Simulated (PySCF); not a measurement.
# GeO (SMILES [O]=[Ge]): B3LYP/6-31G(d) (spherical functions)

What is the vertical ionisation energy of GeO at B3LYP/6-31G* (spherical functions)? The job is set up through a Python script.

Program for the calculation: PySCF 2.14.0.

9 further runs of the same task are left out: 4 that didn't finish, 5 set aside as unsound or not needed.

## 1. The system as given

The species is GeO (2 atoms), meant as a singlet with charge 0. As SMILES, `[O]=[Ge]`. The shape comes from GFN2-xTB, which is rough for such elements, and wasn't checked as a minimum.

Bond lengths: O1–Ge2 1.576 Å.

## 2. A single-point energy at B3LYP/6-31G(d) (spherical functions)

Input file job.py:

```python
from pyscf import gto, dft

molecule = gto.M(
    atom='O 0.000000 0.000000 0.000000; Ge 0.000000 0.000000 1.576490',
    verbose=3,
    max_memory=1860,
    charge=0,
    basis='6-31g*',
    spin=0,
)

myscf = dft.RKS(molecule, xc='b3lyp')
myscf.conv_tol = 1e-10
myscf.grids.level = 5
myscf.kernel()
if not myscf.converged:
    myscf = myscf.newton().run(myscf.mo_coeff, myscf.mo_occ)

e_final = myscf.e_tot
print('Final energy', e_final)
```

Started as:

```console
$ OMP_NUM_THREADS=1 python job.py
```

The program printed:

```text
converged SCF energy = -2151.98304202105
Final energy -2151.9830420210465
```

Run time: 3.6 s. Hardware: 1 thread of Arm Neoverse V2, shared host; peak memory 0.25 GiB.

## 3. The doublet cation

Input file input.xyz:

```xyz
2
GeO
O      0.000000     0.000000     0.000000
Ge     0.000000     0.000000     1.576490
```

Input file input.py:

```python
from pyscf import gto, dft

mol = gto.M(
    atom='input.xyz',
    basis='6-31g*',
    verbose=3,
    max_memory=1860,
    charge=1,
    spin=1,
)

mf = dft.UKS(mol)
mf.xc = 'b3lyp'
mf.conv_tol = 1e-10
mf.grids.level = 5
mf.kernel()
if not mf.converged:
    mf = mf.newton().run(mf.mo_coeff, mf.mo_occ)

etot = mf.e_tot
print('E(%s) = %.9f' % ('B3LYP', etot))
```

Started as:

```console
$ OMP_NUM_THREADS=1 python input.py
```

The program printed:

```text
converged SCF energy = -2151.57265726058  <S^2> = 0.75833558  2S+1 = 2.0083183
E(B3LYP) = -2151.572657261
```

Wall time 6.3 s (1 thread of Arm Neoverse V2, shared host); peak memory 0.26 GiB.

## 4. What came out

Level: B3LYP/6-31G* (spherical functions).

```
                                          quantity           value
                         singlet GeO: total energy  -2151.98304 Eh
                        singlet GeO: dipole moment          2.75 D
                          singlet GeO: HOMO energy        -8.25 eV
                          singlet GeO: LUMO energy        -1.98 eV
                        singlet GeO: HOMO–LUMO gap         6.28 eV
                      doublet cation: total energy  -2151.57266 Eh
doublet cation: HOMO energy (highest over α and β)       -17.22 eV
 doublet cation: LUMO energy (lowest over α and β)       -14.13 eV
                              doublet cation: ⟨S²⟩           0.758
vertical ionisation energy (to the doublet cation)       11.167 eV
```

In words: The vertical ionisation energy comes to 11.17 eV (1077 kJ/mol). −ε(HOMO) before ionisation, 8.25 eV, is 2.91 eV below this ionisation energy.
